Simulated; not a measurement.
**LaScP2: a single-point run**

Wanted: a converged single-point run for LaScP2, and a check of what comes out. The structure is shown as the input types it. The cell is built on a prototype (ordering on rocksalt) and needn't be the phase found in nature.

Method: density functional or hybrid calculation with the settings of its input, plane waves (as first typed).

3 further runs of the same task are left out: 3 that didn't finish.

**1. The system as given**

Symmetry: R-3m, No. 166, trigonal system. The conventional cell has a = 4.039 Å, b = 4.039 Å, c = 19.661 Å, α = 90.00°, β = 90.00°, γ = 120.00°. Around Sc (site symmetry -3m) lie 6 P at 2.74 Å. La (site symmetry -3m) is surrounded by 6 P at 2.97 Å. Around P (site symmetry 3m) lie 3 Sc at 2.74 Å and 3 La at 2.97 Å.

As a file:

```xyz
4
Lattice="2.0197 1.1661 6.5537 -2.0197 1.1661 6.5537 0.0000 -2.3322 6.5537" Properties=species:S:1:pos:R:3 pbc="T T T"
Sc    2.0197    1.1661    6.5537
La    0.0000    0.0000    9.8305
P     0.0000    0.0000    5.1081
P     0.0000    0.0000   14.5529
```

**2. Running it**

Contents of input.yaml:

```yaml
crystal:
  lattice:
    - [2.0197128741, 1.1660817715, 6.5536691555]
    - [-2.0197128741, 1.1660817715, 6.5536691555]
    - [0.0, -2.3321635431, 6.5536691555]
  atoms:
    - { symbol: Sc, position: [1.0, 0.0, 0.0] }
    - { symbol: La, position: [0.5, 0.5, 0.5] }
    - { symbol: P, position: [0.2598098302, 0.2598098302, 0.2598098302] }
    - { symbol: P, position: [0.7401901698, 0.7401901698, 0.7401901698] }
kpoints:
  mp_grid: { grid: [4, 4, 4] }
hamiltonian:
  xc: hse06
scf:
  occupations: { method: fermi_dirac, width: 0.02 }
  n_extra_bands: 5
  max_iter: 62
output:
  forces: true
  stress: true
  eigenvalues: true
basis:
  ecutwfc: 80
```

The run is started by

```console
$ dft run input.yaml --threads 4 --pin off --max-ram 3686MiB --backend cpu --events-out ev --progress --plain --runs-dir out
```

What happens when this is run?

This run ends as converged, with warnings (cutoff below recommended, filled band counts differ across k points, stress exchange threshold loose). Its log warns: «basis.ecutwfc = 80 eV is below the records' recommended 420 eV ...»

The suspect setting: basis.ecutwfc is 80. The cutoff lies far under what these potentials need. The potentials' recommended cutoff is 420 eV.

Run again and compare: delete basis.ecutwfc (the default then holds).

Time and hardware: of two timed runs behind this (inputs of 4 atoms), the shorter took 10 s of wall time and the longer 38 s, on 4 threads (processor not recorded). Among them: HSE06 single point, 38 s. The program was a development build.
